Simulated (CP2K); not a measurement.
# A workflow on CH4ClO2Si (SMILES CO[Si](O)Cl)

Aim: a series of 8 runs (GFN2-xTB) of CH4ClO2Si. 

The results are computed with CP2K 2026.2.

5 further runs of the same task are left out: 5 set aside as unsound or not needed.

## (1) Starting point

The species is CH4ClO2Si (9 atoms), meant as a doublet with charge 0. SMILES: `CO[Si](O)Cl`. One bond was lengthened or shortened from a relaxed shape. The run starts from this shape.

Bond lengths: C1–O2 1.396 Å, O2–Si3 1.386 Å, Si3–O4 1.612 Å, Si3–Cl5 2.046 Å, C1–H6 1.092 Å, C1–H7 1.090 Å, C1–H8 1.092 Å, O4–H9 0.961 Å. Some angles: C1–O2–Si3 129.1°, O2–Si3–O4 104.9°, O2–Si3–Cl5 108.7°, O4–Si3–Cl5 112.2°, O2–C1–H6 111.0°, O2–C1–H7 107.6°, O2–C1–H8 110.5°, Si3–O4–H9 120.9°, H6–C1–H7 109.5°, H6–C1–H8 109.0°.

## (2) A structure relaxation at GFN2-xTB (held atoms (3, 2), held value 1.3861 angstrom, restraint k 0.5 a.u.) (run 1)

Contents of qs.inp:

```
&GLOBAL
 PROJECT_NAME qs
 RUN_TYPE GEO_OPT
 PRINT_LEVEL LOW
&END

&FORCE_EVAL
 METHOD QUICKSTEP
 &DFT
  CHARGE 0
  MULTIPLICITY 2
  LSD T
  ! Quickstep
  &QS
   METHOD XTB
   EPS_DEFAULT 1.0E-10
   &XTB
    GFN_TYPE TBLITE
    &TBLITE
     METHOD GFN2
    &END
    CHECK_ATOMIC_CHARGES F
   &END
  &END
  &POISSON
   PERIODIC NONE
   POISSON_SOLVER ANALYTIC
  &END
  ! self-consistent field
  &SCF
   SCF_GUESS ATOMIC
   EPS_SCF 1.0E-07
   MAX_SCF 150
   ADDED_MOS 8
   &DIAGONALIZATION
    ALGORITHM STANDARD
   &END
   &MIXING
    METHOD DIRECT_P_MIXING
    ALPHA 0.4
   &END
   &SMEAR ON
    METHOD FERMI_DIRAC
    ELECTRONIC_TEMPERATURE [K] 300
   &END
  &END
  &PRINT
   &MOMENTS
    PERIODIC F
    REFERENCE COM
    MAX_MOMENT 1
   &END
   &MULLIKEN OFF
   &END
   &HIRSHFELD OFF
   &END
  &END
 &END
 ! structure
 &SUBSYS
  ! box in angstrom
  &CELL
   ABC [angstrom] 18.4 20.4 20.1
   PERIODIC NONE
  &END
  &COORD
   C      0.396127     0.982303     0.730689
   O     -0.297053    -0.137157     0.266859
   Si    -0.818280    -0.381760    -0.994000
   O     -1.259320    -1.931770    -0.966440
   Cl     0.634290    -0.014580    -2.387600
   H      1.164117     1.290373     0.017589
   H      0.865467     0.711003     1.676759
   H     -0.290813     1.815383     0.895859
   H     -0.854350    -2.549600    -0.352020
  &END
  &TOPOLOGY
   &CENTER_COORDINATES
   &END
  &END
  &COLVAR
   &DISTANCE
    ATOMS 3 2
   &END
  &END
 &END
&END

! ionic moves
&MOTION
 &GEO_OPT
  OPTIMIZER BFGS
  MAX_ITER 100
  MAX_FORCE 0.001
  RMS_FORCE 6.7E-04
 &END
 &CONSTRAINT
  &COLLECTIVE
   COLVAR 1
   INTERMOLECULAR T
   TARGET [angstrom] 1.3861
   &RESTRAINT
    K 0.5
   &END
  &END
 &END
 ! extra output
 &PRINT
  &TRAJECTORY
   &EACH
    GEO_OPT 1
   &END
  &END
  &FORCES ON
   &EACH
    GEO_OPT 1
   &END
  &END
  &RESTART OFF
  &END
  &RESTART_HISTORY OFF
  &END
 &END
&END
```

The run is started by

```console
$ OMP_NUM_THREADS=1 cp2k.psmp qs.inp > qs.out
```

Output, shortened:

```text
CP2K| version string:                                       CP2K version 2026.2
[...]
 GLOBAL| Method name                                                        CP2K
[...]
 GLOBAL| Run type                                                        GEO_OPT
[...]
                             - Atoms:                                          9
[...]
                             - Spherical basis functions:                     34
[...]
 Number of electrons:                                                         16
[...]
  *** SCF run converged in    21 steps ***
[...]
 ENERGY| Total FORCE_EVAL ( QS ) energy [hartree]            -18.596765487431256
[...]
 OPT| Step number                                                              0
[...]
 OPT| Total energy [hartree]                                      -18.5967654874
[...]
 OPT| Step number                                                             18
[...]
 OPT| Total energy [hartree]                                      -18.6294067942
[...]
 OPT| Step number                                                             19
[...]
 OPT| Total energy [hartree]                                      -18.6294069228
[...]
 ***                    GEOMETRY OPTIMIZATION COMPLETED                      ***
[...]
  *** SCF run converged in     2 steps ***
[...]
  Fermi energy:                                                -0.30398494813613
[...]
 TB_DIPOLE| Moment [Debye]         -0.24955982       0.83320184       2.78248328
 TB_DIPOLE| Derivative [a.u.]       0.00000000       0.00000000       0.00000000
 ENERGY| Total FORCE_EVAL ( QS ) energy [hartree]            -18.629406922815484
[...]
```

It took 2.3 s on 1 thread of Intel Xeon 6975P-C (Granite Rapids), shared host; peak memory 0.19 GiB.

Step by step:

```csv
step,energy from the first frame kept (eV)
1,0.0000
2,-0.1205
3,-0.1308
4,-0.1365
5,-0.1446
6,-0.1463
7,-0.1479
8,-0.1494
9,-0.1509
10,-0.1518
11,-0.1523
12,-0.1524
13,-0.1524
14,-0.1525
15,-0.1526
16,-0.1527
17,-0.1527
18,-0.1527
19,-0.1527
20,-0.1527
```

After the run. Bond lengths: C1–O2 1.398 Å, O2–Si3 1.472 Å, Si3–O4 1.616 Å, Si3–Cl5 2.067 Å, C1–H6 1.092 Å, C1–H7 1.090 Å, C1–H8 1.091 Å, O4–H9 0.962 Å. Some angles: C1–O2–Si3 138.0°, O2–Si3–O4 108.8°, O2–Si3–Cl5 109.5°, O4–Si3–Cl5 110.7°, O2–C1–H6 110.2°, O2–C1–H7 108.4°, O2–C1–H8 109.8°, Si3–O4–H9 122.1°, H6–C1–H7 109.8°, H6–C1–H8 109.3°.

(Part 1 of 4 ends here.)
